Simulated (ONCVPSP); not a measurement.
# Cm: generating and testing an ONCV potential

Do these settings give a usable potential? It is generated, then checked for transferability, scattering, ghosts and hardness.

Program: ONCVPSP 4.0.1. Reference atom: PBEsol, scalar-relativistic, spherical and spin-unpolarised. All values are calculated.

**1. The atom and the settings**

Typed settings, in words:

* element: curium (Cm, Z = 96)
* type: optimised norm-conserving Vanderbilt (ONCV)
* frozen core: [Xe] 4f14 5d10
* valence charge: 18
* reference configuration: 5f7 6s2 6p6 6d1 7s2
* partial waves: 6s+7s: rc 2.10 bohr, ncon 3, nbas 6, qcut 4.7 1/bohr, 2 projectors; 6p: rc 2.15 bohr, ncon 4, nbas 7, qcut 7.1 1/bohr, 2 projectors, debl 2.6 Ha; 6d: rc 3.65 bohr, ncon 3, nbas 8, qcut 5.1 1/bohr, 3 projectors, debl 1.9 Ha; 5f: rc 1.65 bohr, ncon 4, nbas 9, qcut 10.5 1/bohr, 2 projectors, debl 0.6 Ha
* local potential: polynomial inside 1.05 bohr (lpopt 5, dvloc0 0 Ha)
* core correction: Teter function, fcfact 2.25, rcfact 1.5

An earlier all-electron run gives the scale for the radii.

All-electron outer shells of the reference configuration (PBEsol, scalar-relativistic, ld1.x):

```tsv
shell	level (eV)	outermost node (bohr)	outermost maximum (bohr)
5d	-120.98	0.40	0.73
6s	-56.11	0.72	1.23
6p	-25.98	0.82	1.49
5f	-6.81	0.40	0.91
7s	-4.56	1.60	3.23
6d	-2.03	0.98	2.25
7p	-1.08	2.06	4.76
```

**2. Generating the potential**

Cm.dat

```
# ATOM AND REFERENCE CONFIGURATION
# atsym  z   nc   nv     iexc    psfile
  Cm 96.00   13    5  -116133      upf
#
#   n    l    f
    1    0    2.00
    2    0    2.00
    2    1    6.00
    3    0    2.00
    3    1    6.00
    3    2   10.00
    4    0    2.00
    4    1    6.00
    4    2   10.00
    4    3   14.00
    5    0    2.00
    5    1    6.00
    5    2   10.00
    5    3    7.00
    6    0    2.00
    6    1    6.00
    6    2    1.00
    7    0    2.00
#
# PSEUDOPOTENTIAL AND OPTIMIZATION
# lmax
    3
#
#   l,   rc,      ep,       ncon, nbas, qcut
    0    2.10    0.00    3    6    4.70
    1    2.15    0.00    4    7    7.10
    2    3.65    0.00    3    8    5.10
    3    1.65    0.00    4    9   10.50
#
# LOCAL POTENTIAL
# lloc, lpopt,  rc(5),   dvloc0
    4    5    1.05    0.00
#
# VANDERBILT-KLEINMAN-BYLANDER PROJECTORs
# l, nproj, debl
    0    2    3.80
    1    2    2.60
    2    3    1.90
    3    2    0.60
#
# MODEL CORE CHARGE
# icmod, fcfact, rcfact
    3    2.25    1.50
#
# LOG DERIVATIVE ANALYSIS
# epsh1, epsh2, depsh
   -4.00    5.00    0.02
#
# OUTPUT GRID
# rlmax, drl
    6.00    0.01
#
# TEST CONFIGURATIONS
# ncnf
    4
# nvcnf
#   n    l    f
    5
    5    3    7.00
    6    0    2.00
    6    1    6.00
    6    2    1.00
    7    0    1.00
#
    5
    5    3    7.00
    6    0    2.00
    6    1    6.00
    6    2    1.00
    7    0    0.00
#
    5
    5    3    7.00
    6    0    2.00
    6    1    6.00
    6    2    0.00
    7    0    0.00
#
    5
    5    3    7.00
    6    0    1.00
    6    1    6.00
    6    2    1.00
    7    0    2.00
#
```

Launch:

```bash
$ oncvpsp.x < Cm.dat > Cm.out
```

The output, Cm.out (without the consistency checks and plot data):

```text
ONCVPSP  (Optimized Norm-Conservinng Vanderbilt PSeudopotential)
scalar-relativistic version 4.0.1

#   n    l    f        energy (Ha)
    1    0    2.00    -4.7386389E+03
    2    0    2.00    -9.0082468E+02
    2    1    6.00    -7.3578305E+02
    3    0    2.00    -2.3064312E+02
    3    1    6.00    -1.8533992E+02
    3    2   10.00    -1.4882476E+02
    4    0    2.00    -6.0319173E+01
    4    1    6.00    -4.5560951E+01
    4    2   10.00    -3.1678579E+01
    4    3   14.00    -1.7284994E+01
    5    0    2.00    -1.3755407E+01
    5    1    6.00    -9.0914465E+00
    5    2   10.00    -4.4458757E+00
    5    3    7.00    -2.5019094E-01
    6    0    2.00    -2.0620076E+00
    6    1    6.00    -9.5460792E-01
    6    2    1.00    -7.4672933E-02
    7    0    2.00    -1.6750580E-01

Reference configufation results
  iterations    30
  all-electron total energy (Ha)   -3.12182394D+04

Begin loop to  construct optimized pseudo wave functions
and semi-local pseudopoentials for all angular momenta

Calculating optimized projector #   1

 for l=   0

    Fraction of norm inside rc  0.947422
    Optimizing pswf for qcut=   4.70 a_B^-1,  ecut=  11.03 Ha
    Residual kinetic energy error=  9.46D-05 Ha

    Energy error per electron        Cutoff
         Ha          eV             Ha
         0.01000     0.27211        6.13
         0.00100     0.02721        8.74
         0.00010     0.00272       11.79
         0.00001     0.00027       33.41

Calculating optimized projector #   2

 for l=   0

    Fraction of norm inside rc  0.062844
    Optimizing pswf for qcut=   4.70 a_B^-1,  ecut=  11.03 Ha
    Residual kinetic energy error=  1.00D-04 Ha

    Energy error per electron        Cutoff
         Ha          eV             Ha
         0.01000     0.27211        3.04
         0.00100     0.02721        8.53
         0.00010     0.00272       11.44
         0.00001     0.00027       26.14

   Wellstate for l =  1  n =  8
     eigenvalue =   1.6454
     asymptotic potential =   2.1454
     half-point radius =  4.0346

Calculating optimized projector #   1

 for l=   1

    Fraction of norm inside rc  0.815306
    Optimizing pswf for qcut=   7.09 a_B^-1,  ecut=  25.16 Ha
    Residual kinetic energy error=  1.41D-07 Ha

    Energy error per electron        Cutoff
         Ha          eV             Ha
         0.01000     0.27211       10.93
         0.00100     0.02721       15.29
         0.00010     0.00272       18.31
         0.00001     0.00027       20.90

Calculating optimized projector #   2

 for l=   1

    Fraction of norm inside rc  0.120916
    Optimizing pswf for qcut=   7.09 a_B^-1,  ecut=  25.16 Ha
    Residual kinetic energy error=  7.96D-07 Ha

    Energy error per electron        Cutoff
         Ha          eV             Ha
         0.01000     0.27211       12.08
         0.00100     0.02721       16.69
         0.00010     0.00272       19.97
         0.00001     0.00027       22.55

   Wellstate for l =  2  n =  9
     eigenvalue =   1.8253
     asymptotic potential =   2.3253
     half-point radius =  6.2191

   Wellstate for l =  2  n = 11
     eigenvalue =   3.7253
     asymptotic potential =   4.2253
     half-point radius =  6.3885

Calculating optimized projector #   1

 for l=   2

    Fraction of norm inside rc  0.702225
    Optimizing pswf for qcut=   5.10 a_B^-1,  ecut=  13.01 Ha
    Residual kinetic energy error=  6.50D-11 Ha

    Energy error per electron        Cutoff
         Ha          eV             Ha
         0.01000     0.27211        4.05
         0.00100     0.02721        5.74
         0.00010     0.00272        7.19
         0.00001     0.00027        8.44

Calculating optimized projector #   2

 for l=   2

    Fraction of norm inside rc  0.242631
    Optimizing pswf for qcut=   5.10 a_B^-1,  ecut=  13.01 Ha
    Residual kinetic energy error=  1.35D-08 Ha

    Energy error per electron        Cutoff
         Ha          eV             Ha
         0.01000     0.27211        5.40
         0.00100     0.02721        6.87
         0.00010     0.00272        8.00
         0.00001     0.00027        9.02

Calculating optimized projector #   3

 for l=   2

    Fraction of norm inside rc  0.181070
    Optimizing pswf for qcut=   5.10 a_B^-1,  ecut=  13.01 Ha
    Residual kinetic energy error=  2.61D-06 Ha

    Energy error per electron        Cutoff
         Ha          eV             Ha
         0.01000     0.27211        6.64
         0.00100     0.02721        8.62
         0.00010     0.00272       10.42
         0.00001     0.00027       11.83

   Wellstate for l =  3  n =  6
     eigenvalue =   0.3498
     asymptotic potential =   0.8498
     half-point radius =  7.4516

Calculating optimized projector #   1

 for l=   3

    Fraction of norm inside rc  0.814354
    Optimizing pswf for qcut=  10.49 a_B^-1,  ecut=  55.06 Ha
    Residual kinetic energy error=  2.40D-06 Ha

    Energy error per electron        Cutoff
         Ha          eV             Ha
         0.01000     0.27211       37.35
         0.00100     0.02721       43.62
         0.00010     0.00272       48.37
         0.00001     0.00027       52.59

Calculating optimized projector #   2

 for l=   3

    Fraction of norm inside rc  0.026052
    Optimizing pswf for qcut=  10.49 a_B^-1,  ecut=  55.06 Ha
    Residual kinetic energy error=  2.11D-07 Ha

    Energy error per electron        Cutoff
         Ha          eV             Ha
         0.01000     0.27211       26.95
         0.00100     0.02721       36.18
         0.00010     0.00272       42.99
         0.00001     0.00027       48.22

Construct Vanderbilt / Kleinmman-Bylander projectors

B matrix Hermiticity error, ll=   0
   1   2    2.1259E-04

  Orthonormal projector coefficients  1.7469E+01  1.5131E+00

B matrix Hermiticity error, ll=   1
   1   2   -3.2502E-04

  Orthonormal projector coefficients  1.3337E+01  1.1974E+00

B matrix Hermiticity error, ll=   2
   1   2    7.8773E-05
   1   3    1.6608E-04
   2   3   -1.0143E-04

  Orthonormal projector coefficients  9.8848E+00  1.5084E+00  2.0222E-01

B matrix Hermiticity error, ll=   3
   1   2    5.6235E-05

  Orthonormal projector coefficients -5.1432E+00 -2.3410E+00

Model core correction analysis
  based on d2Exc/dn_idn_j

d2excae - all-electron derivatives

   -1.544534D-02   -1.515176D-02   -1.143398D-02   -3.949811D-03
   -1.999641D-03
   -1.515158D-02   -2.150663D-02   -1.718448D-02   -4.415216D-03
   -1.361337D-03
   -1.143378D-02   -1.718444D-02   -1.924202D-02   -8.980477D-03
   -3.326067D-03
   -3.949642D-03   -4.415182D-03   -8.980350D-03   -1.641645D-02
   -1.722133D-02
   -1.999370D-03   -1.361264D-03   -3.325633D-03   -1.721691D-02
   -2.357414D-02

d2excps - pseudofunction derivatives with no core correction

   -2.952254D-02   -2.517663D-02   -1.614646D-02   -4.679269D-03
   -2.744390D-03
   -2.517604D-02   -2.927811D-02   -1.786057D-02   -4.824467D-03
   -2.255687D-03
   -1.614651D-02   -1.786055D-02   -2.041993D-02   -9.305984D-03
   -3.400424D-03
   -4.679136D-03   -4.824443D-03   -9.305863D-03   -1.642874D-02
   -1.726179D-02
   -2.744165D-03   -2.255764D-03   -3.399985D-03   -1.725738D-02
   -2.365961D-02

rms 2nd derivative error    4.519347E-03

rmatch, rhocmatch    1.0327   11.2032

Teter function model core charge with specified parameters

d2excps - pseudofunction derivatives with core correction

   -2.135393D-02   -1.881411D-02   -1.336769D-02   -4.312040D-03
   -2.282246D-03
   -1.881414D-02   -1.917555D-02   -1.523868D-02   -4.455195D-03
   -1.410868D-03
   -1.336757D-02   -1.523853D-02   -1.862480D-02   -9.030501D-03
   -3.293207D-03
   -4.311879D-03   -4.455141D-03   -9.030364D-03   -1.639839D-02
   -1.725699D-02
   -2.281981D-03   -1.410788D-03   -3.292773D-03   -1.725258D-02
   -2.357942D-02

rms 2nd derivative error    1.822584E-03

Pseudoatom total energy  -96.334106

Diagnostic tests using Vanderbilt-Kleinman-Bylander pseudopotentials
  1 or more projectors used as specified by nproj input data

   l    rcore       rmatch      e in        delta e   norm test  slope test

   0   2.1044624   2.1683584  -2.0620076   0.0000260   1.0002181   1.0002205
   0   2.1044624   2.1683584  -0.1675058   0.0000035   1.0000419   1.0000233

   1   2.1554259   2.2208693  -0.9546079  -0.0000008   1.0001229   1.0001321
   1   2.1554259   2.2208693   1.6453921   0.0000384   1.0002493   1.0002493

   2   3.6707379   3.7821894  -0.0746729  -0.0000004   1.0000121   1.0000113
   2   3.6707379   3.7821894   1.8253271   0.0000004   1.0001088   1.0001088
   2   3.6707379   3.7821894   3.7253271   0.0000661   1.0001759   1.0001759

   3   1.6566163   1.7069148  -0.2501909  -0.0000035   1.0002206   1.0002187
   3   1.6566163   1.7069148   0.3498091  -0.0000072   1.0003876   1.0003876

 Testing for bound ghosts
   n   l    E NL Schr. Eq   E Basis Diag.   E Cutoff

       0                       -9.475698     29.11  WARNING - GHOST(-)
   1   0       -2.061982       -2.061892     29.11
   2   0       -0.167502       -0.138903     29.11

       1                       -3.326594     48.05  WARNING - GHOST(-)
   2   1       -0.954609       -0.954591     48.05

   3   2       -0.074673       -0.074354     32.89

   4   3       -0.250194       -0.249367    180.03

 Testing for highly-localized positive-energy ghosts
       l    <radius>/rc     E Basis Diag.   E Cutoff

       2        0.242860        5.270930     32.89  WARNING - GHOST(+)

Test configuration 0

   n   l     f        eae           eps        diff
   1   0  2.0000-4738.63887211
   2   0  2.0000 -900.82468388
   2   1  6.0000 -735.78305226
   3   0  2.0000 -230.64311830
   3   1  6.0000 -185.33992419
   3   2 10.0000 -148.82475548
   4   0  2.0000  -60.31917349
   4   1  6.0000  -45.56095075
   4   2 10.0000  -31.67857939
   4   3 14.0000  -17.28499420
   5   0  2.0000  -13.75540701
   5   1  6.0000   -9.09144653
   5   2 10.0000   -4.44587573
   5   3  7.0000   -0.25019094   -0.25019442   -3.48D-06
   6   0  2.0000   -2.06200765   -2.06198163    2.60D-05
   6   1  6.0000   -0.95460792   -0.95460876   -8.42D-07
   6   2  1.0000   -0.07467293   -0.07467329   -3.52D-07
   7   0  2.0000   -0.16750580   -0.16750233    3.47D-06

    Total energies and differences
      AE_ref= -3.12182394D+04  AE_tst= -3.12182394D+04  dif=  0.00D+00
      PS_ref= -9.63341056D+01  PS_tst= -9.63341056D+01  dif=  1.85D-13
      PSP excitation error= -1.85D-13

Test configuration 1

   n   l     f        eae           eps        diff
   1   0  2.0000-4738.87672024
   2   0  2.0000 -901.06152345
   2   1  6.0000 -736.01989973
   3   0  2.0000 -230.87962142
   3   1  6.0000 -185.57642766
   3   2 10.0000 -149.06123075
   4   0  2.0000  -60.55577193
   4   1  6.0000  -45.79755183
   4   2 10.0000  -31.91516258
   4   3 14.0000  -17.52154223
   5   0  2.0000  -13.99195052
   5   1  6.0000   -9.32802733
   5   2 10.0000   -4.68248798
   5   3  7.0000   -0.48667516   -0.48724228   -5.67D-04
   6   0  2.0000   -2.29928452   -2.29981704   -5.33D-04
   6   1  6.0000   -1.19158165   -1.19136335    2.18D-04
   6   2  1.0000   -0.28912143   -0.28896117    1.60D-04
   7   0  1.0000   -0.36441904   -0.36449382   -7.48D-05

    Total energies and differences
      AE_ref= -3.12182394D+04  AE_tst= -3.12179756D+04  dif=  2.64D-01
      PS_ref= -9.63341056D+01  PS_tst= -9.60701060D+01  dif=  2.64D-01
      PSP excitation error= -1.87D-04

Test configuration 2

   n   l     f        eae           eps        diff
   1   0  2.0000-4739.15247856
   2   0  2.0000 -901.33580099
   2   1  6.0000 -736.29419007
   3   0  2.0000 -231.15318463
   3   1  6.0000 -185.84998750
   3   2 10.0000 -149.33477541
   4   0  2.0000  -60.82945318
   4   1  6.0000  -46.07123568
   4   2 10.0000  -32.18882011
   4   3 14.0000  -17.79512761
   5   0  2.0000  -14.26549232
   5   1  6.0000   -9.60163690
   5   2 10.0000   -4.95619547
   5   3  7.0000   -0.75972138   -0.76119769   -1.48D-03
   6   0  2.0000   -2.57384479   -2.57518778   -1.34D-03
   6   1  6.0000   -1.46419433   -1.46372276    4.72D-04
   6   2  1.0000   -0.53293382   -0.53252975    4.04D-04

    Total energies and differences
      AE_ref= -3.12182394D+04  AE_tst= -3.12175049D+04  dif=  7.34D-01
      PS_ref= -9.63341056D+01  PS_tst= -9.55990476D+01  dif=  7.35D-01
      PSP excitation error= -6.01D-04

Test configuration 3

psatom: WARNING lschvkbb convergence error n,l,iter=   3   2   3
ea(ii),et,emin,emax -7.467329E-02 -8.214061E-02 -8.214061E-02 -8.214061E-02
run_config: WARNING for fully non-local PS atom, stg. 1
 WARNING no output for configuration 4

Test configuration 4

   n   l     f        eae           eps        diff
   1   0  2.0000-4739.09998866
   2   0  2.0000 -901.27424967
   2   1  6.0000 -736.23277169
   3   0  2.0000 -231.08543844
   3   1  6.0000 -185.78220118
   3   2 10.0000 -149.26709198
   4   0  2.0000  -60.76225603
   4   1  6.0000  -46.00403585
   4   2 10.0000  -32.12143959
   4   3 14.0000  -17.72712270
   5   0  2.0000  -14.19614892
   5   1  6.0000   -9.53212692
   5   2 10.0000   -4.88466004
   5   3  7.0000   -0.66514956   -0.67575603   -1.06D-02
   6   0  1.0000   -2.47003730   -2.48321719   -1.32D-02
   6   1  6.0000   -1.33310313   -1.33337482   -2.72D-04
   6   2  1.0000   -0.36731730   -0.36544757    1.87D-03
   7   0  2.0000   -0.41277724   -0.41351580   -7.39D-04

    Total energies and differences
      AE_ref= -3.12182394D+04  AE_tst= -3.12159821D+04  dif=  2.26D+00
      PS_ref= -9.63341056D+01  PS_tst= -9.40682326D+01  dif=  2.27D+00
      PSP excitation error= -8.61D-03
```

It took 14 s on 1 thread of Intel Xeon Platinum 8259CL at 2.50GHz, shared host.

Partial waves on a coarse radial grid (AE all-electron, PS pseudo):

| r (bohr) | 6s AE | 6s PS | 5f AE | 5f PS |
| --- | --- | --- | --- | --- |
| 0.182 | 0.2337 | 0.1837 | -0.4694 | 0.0109 |
| 0.365 | -0.1877 | 0.3687 | -0.1367 | 0.1379 |
| 0.548 | -0.5454 | 0.5478 | 0.5211 | 0.4677 |
| 0.730 | 0.0588 | 0.7066 | 0.8796 | 0.8459 |
| 0.912 | 0.6803 | 0.8284 | 0.9712 | 1.0369 |
| 1.095 | 0.9941 | 0.8974 | 0.9243 | 0.9938 |
| 1.277 | 1.0443 | 0.9044 | 0.8237 | 0.8489 |
| 1.460 | 0.9482 | 0.8514 | 0.7102 | 0.7123 |
| 1.642 | 0.7945 | 0.7510 | 0.6026 | 0.6025 |
| 1.825 | 0.6323 | 0.6216 | 0.5066 | 0.5065 |
| 2.007 | 0.4873 | 0.4868 | 0.4248 | 0.4247 |
| 2.190 | 0.3664 | 0.3664 | 0.3555 | 0.3554 |
| 2.372 | 0.2714 | 0.2713 | 0.2980 | 0.2979 |
| 2.555 | 0.1983 | 0.1982 | 0.2500 | 0.2500 |
| 2.738 | 0.1435 | 0.1435 | 0.2104 | 0.2103 |
| 2.920 | 0.1033 | 0.1033 | 0.1777 | 0.1776 |
| 3.102 | 0.0740 | 0.0740 | 0.1505 | 0.1505 |
| 3.285 | 0.0527 | 0.0527 | 0.1277 | 0.1277 |
| 3.468 | 0.0374 | 0.0374 | 0.1087 | 0.1087 |
| 3.650 | 0.0265 | 0.0265 | 0.0928 | 0.0928 |
| 3.832 | 0.0187 | 0.0187 | 0.0794 | 0.0794 |
| 4.015 | 0.0132 | 0.0132 | 0.0680 | 0.0680 |
| 4.198 | 0.0093 | 0.0093 | 0.0583 | 0.0583 |
| 4.380 | 0.0065 | 0.0065 | 0.0501 | 0.0501 |
| 4.562 | 0.0046 | 0.0046 | 0.0431 | 0.0431 |
| 4.745 | 0.0032 | 0.0032 | 0.0371 | 0.0371 |

Densities times 4π (e/bohr³); a dash where the program caps the true core:

| r (bohr) | pseudo valence | true core | model core |
| --- | --- | --- | --- |
| 0.182 | 2.301 | – | 24.13 |
| 0.548 | 7.851 | – | 16.89 |
| 0.912 | 12.82 | 23.87 | 8.089 |
| 1.277 | 6.803 | 2.207 | 2.471 |
| 1.642 | 3.172 | 0.1831 | 0.4133 |
| 2.007 | 1.303 | 0.01531 | 0.02328 |
| 2.372 | 0.5465 | 0.001317 | 8.163e-05 |
| 2.738 | 0.2639 | 0.0001155 | 0.0003386 |
| 3.102 | 0.1489 | 1.05e-05 | 1.142e-07 |
| 3.468 | 0.09276 | 9.498e-07 | 2.17e-05 |
| 3.832 | 0.0607 | 1e-07 | 1.813e-07 |
| 4.198 | 0.04017 | 0 | 2.5e-06 |
| 4.562 | 0.02658 | 0 | 1.664e-07 |

**3. Transferability, from the output's test configurations**

1 test gave no usable energy difference (5f7 6s2 6p6 6d0 7s0).

The tests as a table, with energies relative to 5f7 6s2 6p6 6d1 7s2.

| valence configuration | charge | ΔE all-electron (eV) | error AE − PS (meV) |
| --- | --- | --- | --- |
| 5f7 6s2 6p6 6d1 7s1 | +1 | 7.179 | -5.1 |
| 5f7 6s2 6p6 6d1 7s0 | +2 | 19.986 | -16 |
| 5f7 6s1 6p6 6d1 7s2 | +1 | 61.423 | -234 |

**4. Does it scatter like the atom?**

Taken from the files of the generation run. The phase is arctan(r·R′/R) of the radial function R, unwrapped, with energies in Ha. A pole is an energy at which the radial function vanishes at the test radius. The pseudo phase is shifted by a multiple of π to meet the all-electron one at the reference energy. Levels narrower than the energy grid can be missing from the poles. The last column is the largest difference on the grid between −0.5 and +0.5 Ha.

| channel | radius (bohr) | reference (Ha) | poles AE | poles PS | window around the reference with phases within 0.05 rad (Ha) | largest difference near zero (rad) |
| --- | --- | --- | --- | --- | --- | --- |
| s | 2.13 | -0.17 | -1.76, 4.49 | -1.76, 3.88 | below 4.1 | 0.001 |
| p | 2.18 | -0.95 | -0.29 | -3.32, -0.29 | above -3.3 | 0.000 |
| d | 3.71 | -0.07 | 0.11, 1.80, 4.53 | 0.11, 1.80, 4.52 | the whole range | 0.000 |
| f | 1.68 | -0.25 | 0.39 | 0.39 | below 3.1 | 0.000 |

Phases (rad) along the scan:

| E (Ha) | s AE | s PS | p AE | p PS |
| --- | --- | --- | --- | --- |
| -3.98 | 1.298 | 1.298 | 1.337 | 4.478 |
| -3.50 | 1.242 | 1.242 | 1.307 | 4.447 |
| -3.02 | 1.117 | 1.116 | 1.262 | 1.262 |
| -2.54 | 0.501 | 0.501 | 1.184 | 1.184 |
| -2.06 | -1.348 | -1.348 | 1.012 | 1.012 |
| -1.58 | -1.637 | -1.637 | 0.358 | 0.358 |
| -1.10 | -1.757 | -1.757 | -1.071 | -1.071 |
| -0.62 | -1.865 | -1.865 | -1.463 | -1.463 |
| -0.14 | -2.021 | -2.021 | -1.609 | -1.609 |
| 0.34 | -2.351 | -2.352 | -1.708 | -1.708 |
| 0.82 | -3.199 | -3.207 | -1.814 | -1.814 |
| 1.30 | -4.033 | -4.045 | -1.984 | -1.984 |
| 1.78 | -4.351 | -4.362 | -2.407 | -2.407 |
| 2.26 | -4.492 | -4.504 | -3.533 | -3.533 |
| 2.74 | -4.571 | -4.586 | -4.212 | -4.212 |
| 3.22 | -4.624 | -4.644 | -4.434 | -4.434 |
| 3.70 | -4.662 | -4.694 | -4.537 | -4.538 |
| 4.18 | -4.694 | -4.748 | -4.598 | -4.599 |
| 4.66 | -4.722 | -4.846 | -4.640 | -4.641 |

**5. Plane-wave cutoff and ghosts**

Read off the output, the cutoffs (Ha) at which the residual kinetic energy of the hardest occupied pseudo-wave falls to 1 and 0.1 mHa per electron: 44 Ha and 48 Ha.

The program's own ghost test: GHOST(-) flagged for s at -257.8 eV, p at -90.5 eV; GHOST(+) flagged for d at 143.4 eV.

Cutoff (Ha) at which the first wave of each channel reaches a given error (Ha per electron):

| error | s | p | d | f |
| --- | --- | --- | --- | --- |
| 1.0e-02 | 6.1 | 10.9 | 4.0 | 37.4 |
| 3.2e-03 | 7.6 | 13.3 | 4.9 | 40.8 |
| 1.0e-03 | 8.7 | 15.3 | 5.7 | 43.6 |
| 3.2e-04 | 9.8 | 16.9 | 6.5 | 46.0 |
| 1.0e-04 | 11.8 | 18.3 | 7.2 | 48.4 |
| 3.2e-05 | 22.2 | 19.6 | 7.9 | 50.6 |
| 1.0e-05 | 33.4 | 20.9 | 8.4 | 52.6 |

**6. What came out**

| quantity | value |
| --- | --- |
| cutoffs for 1 and 0.1 mHa per electron, occupied waves | 44 Ha and 48 Ha |
| bound ghosts | s at -257.85 eV, p at -90.52 eV |
| GHOST(+) flags | d at 143 eV |
| largest test error (AE − PS) | -234 meV, for 5f7 6s1 6p6 6d1 7s2 (1 test unsolved) |
| largest phase difference near zero energy, channels read | 0.001 rad |
| rms error of d²Exc/dn², without and with the model core | 4.52 and 1.82 mHa |

What this shows: It has a bound ghost (s, p), a state that the atom doesn't have, and that rules the file out. By total energies transferability is poor: the largest error is 234 meV on 61.4 eV, for 5f7 6s1 6p6 6d1 7s2. That test lies far up in energy; among those under 40 eV, nearer to bonding, the largest error is 16 meV. Of the tests 1 gave no usable energy difference, which is a warning in itself. It counts as hard, with 44 Ha needed at the looser tolerance. At the looser tolerance the 5f wave is the slowest; 6p needs 15 Ha. Near zero energy the phases of the channels with partial waves agree within 0.001 rad. The pseudo curves have a pole with no partner nearby in the atom's: p at -3.32 Ha. The program also flags highly localised states, GHOST(+) (d).
